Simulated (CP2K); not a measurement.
# WO3 (tungsten trioxide): r2SCAN/TZV2P-MOLOPT-SCAN-GTH (core potential)

What is the energy change on altering one bond length of WO3 (tungsten trioxide) at r2SCAN/TZV2P-MOLOPT-SCAN-GTH (core potential)? 

Program for the calculation: CP2K 2026.2.

## Step 1: The molecule

WO3: 4 atoms, total charge 0, spin state singlet. As SMILES, `[O]=[W](=[O])=[O]`. Geometry: relaxed at PBE0-D4/def2-TZVP.

Bond lengths: O1–W2 1.716 Å, W2–O3 1.716 Å, W2–O4 1.716 Å. Angles: O1–W2–O3 107.5°, O1–W2–O4 107.5°, O3–W2–O4 107.5°.

## Step 2: A single-point energy at r2SCAN/TZV2P-MOLOPT-SCAN-GTH (core potential)

File gas.inp:

```
&GLOBAL
  PROJECT_NAME gas
  RUN_TYPE ENERGY
  PRINT_LEVEL MEDIUM
&END GLOBAL

&FORCE_EVAL
  METHOD QS
  &DFT
    BASIS_SET_FILE_NAME BASIS_MOLOPT_UZH
    POTENTIAL_FILE_NAME POTENTIAL_UZH
    &QS
      METHOD GPW
      EPS_DEFAULT 1.0E-10
    &END QS
    &MGRID
      CUTOFF 550
      REL_CUTOFF 50
      NGRIDS 4
    &END MGRID
    &POISSON
      PERIODIC NONE
      POISSON_SOLVER MULTIPOLE
    &END POISSON
    &SCF
      SCF_GUESS ATOMIC
      EPS_SCF 1.0E-06
      MAX_SCF 30
      &OT
        MINIMIZER DIIS
        PRECONDITIONER FULL_ALL
      &END OT
      &OUTER_SCF
        EPS_SCF 1.0E-06
        MAX_SCF 5
      &END OUTER_SCF
    &END SCF
    &XC
      &XC_FUNCTIONAL
        &MGGA_X_R2SCAN
        &END MGGA_X_R2SCAN
        &MGGA_C_R2SCAN
        &END MGGA_C_R2SCAN
      &END XC_FUNCTIONAL
    &END XC
    &PRINT
      &MOMENTS
        PERIODIC F
        REFERENCE COM
        MAX_MOMENT 1
      &END MOMENTS
      &MO_CUBES
        NLUMO 5
        NHOMO -1
        WRITE_CUBE F
      &END MO_CUBES
      &HIRSHFELD OFF
      &END HIRSHFELD
    &END PRINT
  &END DFT
  &SUBSYS
    &CELL
      ABC 8.5 9.2 9.6
      PERIODIC NONE
    &END CELL
    &COORD
      O      3.682750     4.886100     6.115650
      W      3.553850     4.337200     4.495450
      O      4.991950     3.477600     4.126750
      O      3.508050     5.722400     3.484350
    &END COORD
    &KIND O
      BASIS_SET TZV2P-MOLOPT-SCAN-GTH-q6
      POTENTIAL GTH-SCAN-q6
    &END KIND
    &KIND W
      BASIS_SET TZV2P-MOLOPT-SCAN-GTH-q14
      POTENTIAL GTH-SCAN-q14
    &END KIND
  &END SUBSYS
&END FORCE_EVAL
```

The run is started by

```sh
$ OMP_NUM_THREADS=1 cp2k.psmp -i gas.inp -o gas.out
```

The program printed, shortened:

```text
CP2K| version string:                                       CP2K version 2026.2
[...]
 GLOBAL| Method name                                                        CP2K
[...]
 GLOBAL| Run type                                                         ENERGY
[...]
 DFT| Spin restricted Kohn-Sham (RKS) calculation                            RKS
 DFT| Multiplicity                                                             1
[...]
 DFT| Charge                                                                   0
[...]
 FUNCTIONAL| MGGA_X_R2SCAN:
[...]
 FUNCTIONAL| MGGA_C_R2SCAN:
[...]
 QS| Method:                                                                 GPW
[...]
 QS| Density cutoff [a.u.]:                                                275.0
[...]
 QS| Relative density cutoff [a.u.]:                                        25.0
[...]
                             - Atoms:                                          4
[...]
                             - Spherical basis functions:                    129
[...]
 Number of electrons:                                                         32
[...]
     1 OT DIIS     0.15E+00    3.6     0.20503992      -110.6798959613 -1.11E+02
[...]
     7 OT DIIS     0.15E+00    4.3     0.00000071      -115.9561170838  5.88E-09
  *** SCF run converged in     7 steps ***
[...]
  Overlap energy of the core charge distribution:               0.00000399365910
  Self energy of the core charge distribution:               -228.30162042537128
  Core Hamiltonian energy:                                     57.55705591851714
  Hartree energy:                                              72.80471592081479
  Exchange-correlation energy:                                -18.01627249141973
  Total energy:                                              -115.95611708380000
[...]
                     Mulliken Population Analysis
 #  Atom  Element  Kind  Atomic population                           Net charge
       1     O        1          6.453023                             -0.453023
       2     W        2         12.636781                              1.363219
       3     O        1          6.455631                             -0.455631
       4     O        1          6.454566                             -0.454566
 # Total charge                             32.000000                  0.000000
[...]
  Dipole moment [Debye]
    X= -0.4524029E+01 Y= -0.3205782E+01 Z= -0.7161834E+00  Total=      5.5907773
[...]
 WARNING : did not converge in ot_eigensolver
 number of iterations          299  exceeded maximum
 current gradient / target gradient   6.9154719114943397E-005  /    1.0000000000000001E-005
[...]
 HOMO - LUMO gap [eV] :    2.311258
 ENERGY| Total FORCE_EVAL ( QS ) energy [hartree]           -115.956117083799995
[...]
```

Run time: 2.7 min. Hardware: 1 thread of Arm Neoverse N1, shared host; peak memory 0.95 GiB.

## Step 3: The distorted shape at the same level

File molecule.inp:

```
&GLOBAL
  PROJECT_NAME molecule
  RUN_TYPE ENERGY
  PRINT_LEVEL MEDIUM
&END GLOBAL

&FORCE_EVAL
  METHOD QS
  &DFT
    BASIS_SET_FILE_NAME BASIS_MOLOPT_UZH
    POTENTIAL_FILE_NAME POTENTIAL_UZH
    # Quickstep
    &QS
      METHOD GPW
      EPS_DEFAULT 1.0E-10
    &END QS
    # plane-wave cutoff in Ry
    &MGRID
      CUTOFF 550
      REL_CUTOFF 50
      NGRIDS 4
    &END MGRID
    # isolated system
    &POISSON
      PERIODIC NONE
      POISSON_SOLVER MULTIPOLE
    &END POISSON
    &SCF
      SCF_GUESS ATOMIC
      EPS_SCF 1.0E-06
      MAX_SCF 40
      &OT
        MINIMIZER DIIS
        PRECONDITIONER FULL_ALL
      &END OT
      &OUTER_SCF
        EPS_SCF 1.0E-06
        MAX_SCF 5
      &END OUTER_SCF
    &END SCF
    # functional
    &XC
      &XC_FUNCTIONAL
        &MGGA_X_R2SCAN
        &END MGGA_X_R2SCAN
        &MGGA_C_R2SCAN
        &END MGGA_C_R2SCAN
      &END XC_FUNCTIONAL
    &END XC
    # extra output
    &PRINT
      &MOMENTS
        PERIODIC F
        REFERENCE COM
        MAX_MOMENT 1
      &END MOMENTS
      &MO_CUBES
        NLUMO 1
        NHOMO -1
        WRITE_CUBE F
      &END MO_CUBES
      &HIRSHFELD OFF
      &END HIRSHFELD
    &END PRINT
  &END DFT
  # structure
  &SUBSYS
    # box in angstrom
    &CELL
      ABC 8.9 9.5 9.6
      PERIODIC NONE
    &END CELL
    &COORD
      O     -0.668958     0.523097     1.665617
      W     -0.797858    -0.025803     0.045417
      O      1.071700    -1.143300    -0.433900
      O     -0.843658     1.359397    -0.965683
    &END COORD
    &TOPOLOGY
      &CENTER_COORDINATES
      &END CENTER_COORDINATES
    &END TOPOLOGY
    &KIND O
      BASIS_SET TZV2P-MOLOPT-SCAN-GTH-q6
      POTENTIAL GTH-SCAN-q6
    &END KIND
    &KIND W
      BASIS_SET TZV2P-MOLOPT-SCAN-GTH-q14
      POTENTIAL GTH-SCAN-q14
    &END KIND
  &END SUBSYS
&END FORCE_EVAL
```

The run is started by

```sh
$ OMP_NUM_THREADS=1 cp2k.psmp -i molecule.inp > molecule.out 2>&1
```

The program printed, shortened:

```text
CP2K| version string:                                       CP2K version 2026.2
[...]
 GLOBAL| Method name                                                        CP2K
[...]
 GLOBAL| Run type                                                         ENERGY
[...]
 DFT| Spin restricted Kohn-Sham (RKS) calculation                            RKS
 DFT| Multiplicity                                                             1
[...]
 DFT| Charge                                                                   0
[...]
 FUNCTIONAL| MGGA_X_R2SCAN:
[...]
 FUNCTIONAL| MGGA_C_R2SCAN:
[...]
 QS| Method:                                                                 GPW
[...]
 QS| Density cutoff [a.u.]:                                                275.0
[...]
 QS| Relative density cutoff [a.u.]:                                        25.0
[...]
                             - Atoms:                                          4
[...]
                             - Spherical basis functions:                    129
[...]
 Number of electrons:                                                         32
[...]
     1 OT DIIS     0.15E+00    4.1     0.21229833      -110.5844462143 -1.11E+02
[...]
    10 OT DIIS     0.15E+00    4.7     0.00000091      -115.8402545297 -3.15E-09
  *** SCF run converged in    10 steps ***
[...]
  Overlap energy of the core charge distribution:               0.00000266202161
  Self energy of the core charge distribution:               -228.30162042537128
  Core Hamiltonian energy:                                     56.86554109899281
  Hartree energy:                                              73.37338548063137
  Exchange-correlation energy:                                -17.77756334594833
  Total energy:                                              -115.84025452967381
[...]
                     Mulliken Population Analysis
 #  Atom  Element  Kind  Atomic population                           Net charge
       1     O        1          6.393559                             -0.393559
       2     W        2         12.675073                              1.324927
       3     O        1          6.535520                             -0.535520
       4     O        1          6.395848                             -0.395848
 # Total charge                             32.000000                  0.000000
[...]
 HOMO - LUMO gap [eV] :    0.664915
 ENERGY| Total FORCE_EVAL ( QS ) energy [hartree]           -115.840254529673814
[...]
```

Run time: 4 min. Hardware: 1 thread of Arm Neoverse N1, shared host; peak memory 0.98 GiB.

## Step 4: Outcome

At r2SCAN/TZV2P-MOLOPT-SCAN-GTH (core potential):

| quantity | value |
| --- | --- |
| first shape: total energy | -115.95612 Eh |
| first shape: dipole moment | 5.59 D |
| first shape: HOMO energy | -7.69 eV |
| first shape: LUMO energy | -5.38 eV |
| first shape: HOMO–LUMO gap | 2.31 eV |
| distorted shape: total energy | -115.84025 Eh |
| distorted shape: dipole moment | 5.84 D |
| distorted shape: HOMO energy | -6.66 eV |
| distorted shape: LUMO energy | -6.00 eV |
| distorted shape: HOMO–LUMO gap | 0.66 eV |
| energy change with the W2–O3 bond stretched from 1.716 to 2.230 Å | 3.153 eV |

With the W2–O3 bond stretched from 1.716 to 2.230 Å the energy rises by 3.15 eV (304 kJ/mol). The first shape isn't relaxed at this level, so the change isn't measured from a minimum.
